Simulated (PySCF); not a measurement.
# RuO4 (-4): ligand-field states

Aim: compute the ligand-field states of RuO4 (-4).

Computed with PySCF 2.14.0 and routines of our own; the level stands in each step. Atoms count from 0.

## 1. The starting structure

5 atoms, charge -4, states of the metal's open shell are computed; geometry from: model geometry, bond lengths from ionic radii.

## 2. Ligand-field states: state-averaged CASSCF in water

What the job is given:

```
{"job": {"kind": "lf", "basis": {"metal": "x2c-TZVPall", "ligand": "x2c-SVPall"}, "nevpt": true, "solvent": "water"}, "charge": -4, "metal": "Ru", "open_shell": "d4"}
Ru     0.000000     0.000000     0.000000
O      1.073871     1.073871     1.073872
O     -1.073871    -1.073871     1.073872
O     -1.073871     1.073871    -1.073872
O      1.073871    -1.073871    -1.073872
```

With the program's defaults for keys left out, this is: state-averaged CASSCF of the metal d shell, SC-NEVPT2 on the averaged canonical orbitals, state-interaction spin-orbit coupling.

Started as:

```sh
> OMP_NUM_THREADS=1 python lf_run.py task.json out
```

The driver reads the jobs from task.json and runs them one after another.

Standard output:

```text
basis functions 119, electrons 80, active (4e, 5o)
stage 1: DIIS on the effective Fock matrix, level shift 0.30
cycle   1  E = -4811.2517131970  dE = -4.811e+03  max|g| = 4.976e+00
cycle   2  E = -4823.0501441476  dE = -1.180e+01  max|g| = 2.001e+00
cycle   3  E = -4826.7542528975  dE = -3.704e+00  max|g| = 1.113e+00
cycle   4  E = -4827.3372070965  dE = -5.830e-01  max|g| = 2.755e-01
cycle   5  E = -4827.4197907411  dE = -8.258e-02  max|g| = 1.038e-01
cycle   6  E = -4827.4378457582  dE = -1.806e-02  max|g| = 5.156e-02
cycle   7  E = -4827.4469245013  dE = -9.079e-03  max|g| = 3.622e-02
cycle   8  E = -4827.4516952874  dE = -4.771e-03  max|g| = 2.525e-02
cycle   9  E = -4827.4537738219  dE = -2.079e-03  max|g| = 1.689e-02
cycle  10  E = -4827.4546729073  dE = -8.991e-04  max|g| = 1.079e-02
cycle  11  E = -4827.4549808738  dE = -3.080e-04  max|g| = 7.010e-03
cycle  12  E = -4827.4550879856  dE = -1.071e-04  max|g| = 4.148e-03
cycle  13  E = -4827.4551182168  dE = -3.023e-05  max|g| = 2.442e-03
cycle  14  E = -4827.4551262351  dE = -8.018e-06  max|g| = 1.441e-03
cycle  15  E = -4827.4551284683  dE = -2.233e-06  max|g| = 8.285e-04
cycle  16  E = -4827.4551291705  dE = -7.022e-07  max|g| = 4.820e-04
cycle  17  E = -4827.4551294079  dE = -2.374e-07  max|g| = 2.757e-04
cycle  18  E = -4827.4551294853  dE = -7.740e-08  max|g| = 1.586e-04
cycle  19  E = -4827.4551295124  dE = -2.712e-08  max|g| = 9.054e-05
cycle  20  E = -4827.4551295215  dE = -9.085e-09  max|g| = 5.049e-05
cycle  21  E = -4827.4551295243  dE = -2.751e-09  max|g| = 2.803e-05
cycle  22  E = -4827.4551295251  dE = -8.076e-10  max|g| = 1.590e-05
cycle  23  E = -4827.4551295253  dE = -2.437e-10  max|g| = 9.003e-06
converged average energy = -4827.4551295253

 mult deg   label        CASSCF/cm-1   NEVPT2/cm-1
   1   1   1A1                 0.0           0.0
   3   3   3T1              7213.4        9291.0
   5   3   5T2              6636.9       11653.5
   3   3   3T2              9775.3       11764.2
   1   3   1T1             12209.4       13486.0
   1   3   1T2             19190.9       19382.5
   3   2   3E              19630.0       22039.3
   3   3   3T1             20012.9       22689.0
   3   3   3T2             20259.4       22760.7
   3   3   3T1             23367.7       24798.5
   3   3   3T2             25345.9       25898.7
   1   3   1T2             26492.3       27045.0
   1   2   1E              25306.6       27418.9
   1   1   1A1             25920.5       27549.9
   5   2   5E              22147.8       27933.4
   3   1   3A2             29056.4       29957.5
   1   1   1A2             28990.4       30260.9
   1   3   1T1             31065.0       31470.3
   1   3   1T2             33067.9       32123.5
   1   2   1E              35804.9       35084.9
   3   3   3T1             32701.5       35109.8
   3   3   3T1             36388.5       35784.7
   3   3   3T2             35422.9       37111.3
   3   2   3E              35217.4       37971.0
   3   1   3A1             38280.9       38680.5
   1   3   1T2             38506.0       39567.9
   3   2   3E              41760.0       40493.4
   3   1   3A2             45999.1       40617.1
   1   3   1T2             45019.1       41308.1
   1   2   1E              40637.5       41328.4
   1   1   1A2             43829.7       42682.2
   1   3   1T1             44797.2       43152.8
   3   3   3T2             48925.0       44713.7
   1   1   1A1             45427.0       44780.8
   3   3   3T1             49035.9       45683.3
   1   2   1E              56656.6       47198.3
   1   1   1A1             54431.7       48146.9
   1   3   1T1             54925.9       49787.1
   1   3   1T2             52972.9       51137.5
   3   3   3T1             56004.8       53415.2
   1   2   1E              61621.2       58274.7
   1   3   1T2             71554.1       59598.9
   1   1   1A1             84097.7       67380.8

spin-orbit levels / cm-1
      0.00  x1  1A1 0.95 3T1 0.05
   8749.89  x1  3T1 0.74 5T2 0.20 1A1 0.05
   8893.72  x2  3T1 0.83 5T2 0.16
   8893.73  x1  3T1 0.83 5T2 0.16
   9510.08  x2  3T1 0.85 5T2 0.14
   9510.10  x1  3T1 0.85 5T2 0.14
   9646.14  x1  3T1 0.92 5T2 0.06
   9646.16  x1  3T1 0.92 5T2 0.06
  11448.14  x2  5T2 0.48 3T2 0.48 1T1 0.03
  11448.16  x1  5T2 0.48 3T2 0.48 1T1 0.03
  11499.22  x2  3T2 0.70 5T2 0.29
  11499.23  x1  3T2 0.70 5T2 0.29
  11547.66  x1  5T2 0.50 3T2 0.48
  11547.69  x1  5T2 0.50 3T2 0.48
  11616.63  x1  3T2 0.99
  12182.76  x2  5T2 0.87 3T1 0.13
  12182.79  x1  5T2 0.87 3T1 0.13
  12275.64  x3  5T2 0.83 3T1 0.13 3T2 0.03
  12471.82  x1  5T2 0.79 3T1 0.19
  12851.85  x3  5T2 0.69 3T2 0.28
  12925.07  x2  5T2 0.48 3T2 0.31 1T1 0.17
  12925.09  x1  5T2 0.48 3T2 0.31 1T1 0.17
  13240.19  x1  3T2 0.50 5T2 0.43 3T1 0.06
  13240.22  x1  3T2 0.50 5T2 0.43 3T1 0.06
  13993.40  x1  1T1 0.77 3T2 0.17 5T2 0.03
  13993.41  x2  1T1 0.77 3T2 0.17 5T2 0.03
  19476.90  x1  1T2 0.91 3E 0.05
  19476.93  x2  1T2 0.91 3E 0.05
  22500.38  x2  3E 0.98
  22500.42  x1  3E 0.98
```

Run time: 12 s. Hardware: 1 thread of Arm Neoverse V1, shared host; peak memory 0.33 GiB.

Warnings kept with the result: strongly covalent, metal-shell active space is small for this complex.

In short:

```
             quantity     value
spin-orbit constant ζ  837 cm⁻¹
```

Powder susceptibility:

```
T (K)  χT (cm³ K/mol)  μ(eff)
    2           0.000    0.04
    5           0.001    0.07
   10           0.001    0.10
   20           0.003    0.14
   30           0.004    0.18
   50           0.006    0.23
   75           0.010    0.28
  100           0.013    0.32
  150           0.019    0.39
  200           0.026    0.46
  250           0.032    0.51
  300           0.039    0.56
```

## 3. Ligand-field states: state-averaged CASSCF (angle to the S4 axis at 45°) in water

What the job is given:

```
{"job": {"kind": "lf", "basis": {"metal": "x2c-TZVPall", "ligand": "x2c-SVPall"}, "nevpt": true, "solvent": "water", "reuse": true}, "charge": -4, "metal": "Ru", "open_shell": "d4"}
Ru     0.000000     0.000000     0.000000
O      0.930000     0.930000     1.315219
O     -0.930000    -0.930000     1.315219
O     -0.930000     0.930000    -1.315219
O      0.930000    -0.930000    -1.315219
```

Method: state-averaged CASSCF of the metal d shell, SC-NEVPT2 on the averaged canonical orbitals, state-interaction spin-orbit coupling.

Standard output:

```text
basis functions 119, electrons 80, active (4e, 5o)
start from the orbitals of the previous structure
stage 1: DIIS on the effective Fock matrix, level shift 0.30
cycle   1  E = -4824.7063731307  dE = -4.825e+03  max|g| = 3.104e+00
cycle   2  E = -4827.1743855746  dE = -2.468e+00  max|g| = 5.816e-01
cycle   3  E = -4827.3820861549  dE = -2.077e-01  max|g| = 1.776e-01
cycle   4  E = -4827.4145115502  dE = -3.243e-02  max|g| = 7.654e-02
cycle   5  E = -4827.4208720461  dE = -6.360e-03  max|g| = 3.789e-02
cycle   6  E = -4827.4229761533  dE = -2.104e-03  max|g| = 2.606e-02
cycle   7  E = -4827.4237191741  dE = -7.430e-04  max|g| = 1.239e-02
cycle   8  E = -4827.4239493167  dE = -2.301e-04  max|g| = 6.184e-03
cycle   9  E = -4827.4240121547  dE = -6.284e-05  max|g| = 3.890e-03
cycle  10  E = -4827.4240361788  dE = -2.402e-05  max|g| = 2.315e-03
cycle  11  E = -4827.4240467925  dE = -1.061e-05  max|g| = 1.354e-03
cycle  12  E = -4827.4240507741  dE = -3.982e-06  max|g| = 9.348e-04
cycle  13  E = -4827.4240524664  dE = -1.692e-06  max|g| = 6.344e-04
cycle  14  E = -4827.4240531306  dE = -6.642e-07  max|g| = 4.101e-04
cycle  15  E = -4827.4240533517  dE = -2.212e-07  max|g| = 2.635e-04
cycle  16  E = -4827.4240534287  dE = -7.696e-08  max|g| = 1.692e-04
cycle  17  E = -4827.4240534568  dE = -2.809e-08  max|g| = 1.093e-04
cycle  18  E = -4827.4240534679  dE = -1.111e-08  max|g| = 6.912e-05
cycle  19  E = -4827.4240534720  dE = -4.131e-09  max|g| = 4.347e-05
cycle  20  E = -4827.4240534736  dE = -1.636e-09  max|g| = 2.827e-05
cycle  21  E = -4827.4240534743  dE = -6.767e-10  max|g| = 1.731e-05
cycle  22  E = -4827.4240534746  dE = -2.619e-10  max|g| = 1.082e-05
cycle  23  E = -4827.4240534747  dE = -1.091e-10  max|g| = 6.452e-06
converged average energy = -4827.4240534747

 mult deg   label        CASSCF/cm-1   NEVPT2/cm-1
   1   1   1A1                 0.0           0.0
   3   1   3B2              -136.9        1502.4
   3   1   3A2               901.6        1730.9
   1   1   1A2              5787.8        5968.2
   3   1   3B1              5282.7        6899.0
   5   2   5E               3145.6        8458.0
   1   1   1B2             10550.3        9684.3
   1   1   1A1             12031.4       12586.0
   3   2   3E              11025.6       14196.3
   1   1   1B1             15632.5       15541.3
   3   2   3E              14714.5       17413.7
   1   2   1E              16315.7       18334.1
   3   2   3E              17193.0       19500.1
   3   2   3E              16469.0       19751.4
   3   2   3E              20227.9       22229.1
   3   2   3E              20946.4       22421.8
   1   2   1E              21309.0       23474.8
   5   1   5B2             18650.5       23942.9
   1   1   1A1             25366.8       24141.2
   1   2   1E              25578.8       25826.8
   1   2   1E              26607.6       26692.4
   3   2   3E              25969.7       27059.0
   5   1   5A1             21390.1       29000.6
   1   2   1E              29452.5       29724.5
   3   2   3E              31523.9       30850.7
   3   2   3E              34019.2       31837.2
   5   1   5B1             26427.9       31925.4
   1   2   1E              32416.3       32392.7
   3   1   3A2             28325.8       33034.5
   3   1   3A1             31038.8       34059.5
   3   1   3B2             31412.5       34431.0
   3   1   3A2             32235.4       34620.9
   1   2   1E              40866.5       36357.6
   1   1   1B1             33181.7       37053.0
   3   1   3B1             34235.2       37243.9
   1   2   1E              42181.6       37502.6
   3   1   3B2             34612.8       38047.0
   1   1   1B2             35067.4       38150.9
   3   1   3B2             37784.2       38199.3
   1   1   1A1             37079.5       38899.5
   3   1   3A1             35121.3       39160.2
   3   1   3A2             37433.3       40191.5
   3   1   3A1             39298.2       40689.7
   3   1   3B1             38845.6       41239.2
   1   1   1B2             38755.4       41814.3
   1   1   1A2             39869.5       41977.4
   1   1   1B2             42266.2       42230.0
   1   1   1B1             40345.4       42786.1
   3   1   3A1             43797.4       42831.7
   3   1   3B1             44608.8       43662.3
   3   1   3A2             40611.8       43683.1
   1   1   1A1             42484.6       43943.4
   3   1   3B1             50038.8       44925.0
   1   1   1B1             47239.3       46078.2
   1   1   1B1             44812.0       46620.3
   3   1   3A2             51294.4       46713.1
   1   1   1A2             50407.7       47412.4
   3   1   3B2             51968.0       47647.9
   1   1   1A1             47193.4       47710.6
   1   1   1A1             53468.2       48536.2

spin-orbit levels / cm-1
      0.00  x1  1A1 0.76 3A2 0.22
   2069.53  x2  3B2 0.96
   2155.59  x1  3B2 0.98
   2325.81  x2  3A2 0.97
   2839.52  x1  3A2 0.74 1A1 0.23
   6613.62  x1  1A2 0.98
   7338.84  x1  3B1 0.89 1B2 0.08
   7746.19  x2  3B1 0.94 5E 0.03
   8966.69  x1  5E 0.97
   9057.20  x2  5E 0.97
   9073.88  x1  5E 0.95
   9157.87  x2  5E 0.96
   9274.06  x1  5E 0.97
   9287.66  x1  5E 0.95
   9621.64  x2  5E 0.97
  10630.34  x1  1B2 0.90 3B1 0.08
  13356.93  x1  1A1 0.97
  14637.88  x1  3E 0.96
  14681.16  x1  3E 0.94
  15068.67  x2  3E 0.96
  15384.49  x1  3E 0.97
  15396.13  x1  3E 0.96
  16267.34  x1  1B1 0.97
  17732.97  x2  3E 0.72 1E 0.23
  17906.05  x1  3E 0.96
  17916.17  x1  3E 0.97
  18232.47  x1  3E 0.96
  18243.24  x1  3E 0.96
  18970.04  x2  1E 0.50 3E 0.25 3E 0.23
  20076.93  x1  3E 0.77 3E 0.19
```

It took 8 s on 1 thread of Arm Neoverse V1, shared host; peak memory 0.32 GiB.

Warnings kept with the result: strongly covalent, metal-shell active space is small for this complex.

Key values:

```
             quantity     value
spin-orbit constant ζ  831 cm⁻¹
```

Powder susceptibility:

```
T (K)  χT (cm³ K/mol)  μ(eff)
    2           0.001    0.06
   20           0.005    0.20
  100           0.026    0.45
  300           0.077    0.79
```

## 4. Ligand-field states: state-averaged CASSCF (angle to the S4 axis at 50°) in water

What the job is given:

```
{"job": {"kind": "lf", "basis": {"metal": "x2c-TZVPall", "ligand": "x2c-SVPall"}, "nevpt": true, "solvent": "water", "reuse": true}, "charge": -4, "metal": "Ru", "open_shell": "d4"}
Ru     0.000000     0.000000     0.000000
O      1.007516     1.007516     1.195585
O     -1.007516    -1.007516     1.195585
O     -1.007516     1.007516    -1.195585
O      1.007516    -1.007516    -1.195585
```

Level: state-averaged CASSCF of the metal d shell, SC-NEVPT2 on the averaged canonical orbitals, state-interaction spin-orbit coupling.

Standard output:

```text
basis functions 119, electrons 80, active (4e, 5o)
start from the orbitals of the previous structure
stage 1: DIIS on the effective Fock matrix, level shift 0.30
cycle   1  E = -4826.5706483235  dE = -4.827e+03  max|g| = 1.331e+00
cycle   2  E = -4827.3658487340  dE = -7.952e-01  max|g| = 3.410e-01
cycle   3  E = -4827.4347214854  dE = -6.887e-02  max|g| = 9.740e-02
cycle   4  E = -4827.4459320621  dE = -1.121e-02  max|g| = 4.176e-02
cycle   5  E = -4827.4480188771  dE = -2.087e-03  max|g| = 2.183e-02
cycle   6  E = -4827.4485788165  dE = -5.599e-04  max|g| = 9.756e-03
cycle   7  E = -4827.4487214928  dE = -1.427e-04  max|g| = 5.774e-03
cycle   8  E = -4827.4487818251  dE = -6.033e-05  max|g| = 3.778e-03
cycle   9  E = -4827.4488018853  dE = -2.006e-05  max|g| = 2.569e-03
cycle  10  E = -4827.4488096975  dE = -7.812e-06  max|g| = 1.619e-03
cycle  11  E = -4827.4488129564  dE = -3.259e-06  max|g| = 1.006e-03
cycle  12  E = -4827.4488142392  dE = -1.283e-06  max|g| = 5.802e-04
cycle  13  E = -4827.4488146531  dE = -4.139e-07  max|g| = 3.348e-04
cycle  14  E = -4827.4488147923  dE = -1.392e-07  max|g| = 1.904e-04
cycle  15  E = -4827.4488148373  dE = -4.498e-08  max|g| = 1.073e-04
cycle  16  E = -4827.4488148515  dE = -1.428e-08  max|g| = 5.908e-05
cycle  17  E = -4827.4488148565  dE = -4.999e-09  max|g| = 3.291e-05
cycle  18  E = -4827.4488148582  dE = -1.693e-09  max|g| = 1.850e-05
cycle  19  E = -4827.4488148588  dE = -6.021e-10  max|g| = 1.169e-05
cycle  20  E = -4827.4488148591  dE = -2.465e-10  max|g| = 7.447e-06
converged average energy = -4827.4488148591

 mult deg   label        CASSCF/cm-1   NEVPT2/cm-1
   1   1   1A1                 0.0           0.0
   3   1   3A2              3829.3        5452.4
   3   1   3B2              4581.7        6251.9
   5   2   5E               4446.3        9597.9
   1   1   1A2              8751.2        9662.2
   3   2   3E               9043.6       11465.2
   1   1   1B2             14822.0       14108.7
   3   1   3B1             12713.2       14782.1
   3   2   3E              12447.0       14791.7
   1   2   1E              14167.0       15677.6
   5   1   5B2             12353.1       17363.7
   1   1   1A1             18720.2       20205.4
   3   2   3E              18332.1       20754.5
   3   2   3E              18089.3       20843.0
   1   2   1E              20784.3       22226.5
   1   1   1B1             22545.1       23323.2
   3   2   3E              21842.1       23384.8
   3   2   3E              22930.9       23630.6
   1   2   1E              25546.4       25122.5
   3   1   3A1             25096.8       27577.8
   3   1   3A2             24203.0       27591.6
   5   1   5A1             21339.5       27764.1
   3   1   3B2             25557.9       28142.1
   3   1   3A2             27370.0       29075.2
   1   2   1E              28637.8       29207.5
   5   1   5B1             23930.6       29512.2
   1   2   1E              31759.5       30711.9
   1   1   1A1             29784.3       31329.8
   3   2   3E              29326.0       31405.9
   3   1   3B2             30703.3       31815.7
   1   1   1B1             29690.9       32003.0
   1   1   1B2             30720.0       32250.1
   3   2   3E              33337.0       32715.1
   3   1   3B1             31184.9       32906.2
   1   1   1A1             35510.4       34265.2
   1   2   1E              35528.8       36141.6
   3   2   3E              36737.6       36664.7
   1   1   1A2             35629.3       36715.4
   1   1   1B2             35809.5       36728.4
   3   1   3B2             35192.7       36889.2
   3   1   3A2             35051.7       37927.1
   3   1   3A1             34800.3       37996.4
   1   1   1B1             37807.8       38489.5
   1   2   1E              42982.6       38662.1
   3   1   3B1             36551.4       39126.9
   3   1   3A1             38614.1       39242.1
   1   1   1A1             39140.5       39733.9
   3   1   3A2             39864.9       40429.6
   1   1   1B2             39937.2       40656.3
   3   1   3A1             42095.3       40981.3
   3   1   3B1             42657.4       41458.2
   3   1   3B1             47176.4       41938.3
   1   2   1E              44112.9       41951.8
   1   1   1B1             42682.7       43723.3
   1   1   1B1             44816.1       43838.9
   1   1   1A2             46983.5       44617.9
   1   1   1B2             49095.2       45140.1
   3   1   3A2             49006.5       45227.6
   3   2   3E              47407.1       45384.8
   3   1   3B2             49959.8       45719.9

spin-orbit levels / cm-1
      0.00  x1  1A1 0.93 3A2 0.05
   5588.78  x2  3A2 0.92 5E 0.07
   5763.55  x1  3A2 0.88 5E 0.06 1A1 0.05
   6473.93  x2  3B2 0.95
   6526.22  x1  3B2 0.97
   9544.37  x1  5E 0.83 3E 0.16
   9632.41  x2  5E 0.84 3E 0.14
   9756.54  x1  5E 0.77 3E 0.15 3A2 0.06
   9856.33  x1  5E 0.89 3E 0.10
   9905.57  x1  1A2 0.96
   9930.45  x1  5E 0.86 3E 0.12
  10073.77  x2  5E 0.92 3A2 0.07
  10418.96  x2  5E 0.97
  11811.55  x1  3E 0.82 5E 0.16
  11889.12  x1  3E 0.79 5E 0.16
  12256.09  x2  3E 0.83 5E 0.15
  12431.72  x1  3E 0.86 5E 0.10
  12526.91  x1  3E 0.86 5E 0.10
  13814.81  x1  1B2 0.61 3B1 0.28 3E 0.08
  14862.89  x2  3E 0.77 1E 0.15 5B2 0.03
  14901.04  x1  3E 0.97
  14917.57  x1  3E 0.87 1B2 0.07
  15274.95  x1  3E 0.89 5B2 0.09
  15313.45  x1  3E 0.88 5B2 0.09
  15314.31  x2  3B1 0.94 1E 0.04
  15790.98  x1  3B1 0.69 1B2 0.29
  16148.81  x2  1E 0.76 3E 0.15 3E 0.03
  17952.42  x1  5B2 0.96
  18005.78  x2  5B2 0.93 3E 0.05
  18128.87  x1  5B2 0.87 3E 0.09
```

It took 7.7 s on 1 thread of Arm Neoverse V1, shared host; peak memory 0.32 GiB.

Warnings kept with the result: strongly covalent, metal-shell active space is small for this complex.

From this job:

```
             quantity     value
spin-orbit constant ζ  836 cm⁻¹
```

Powder susceptibility:

```
T (K)  χT (cm³ K/mol)  μ(eff)
    2           0.000    0.05
   20           0.003    0.15
  100           0.014    0.33
  300           0.042    0.58
```

(Continued in part 2 of 3.)
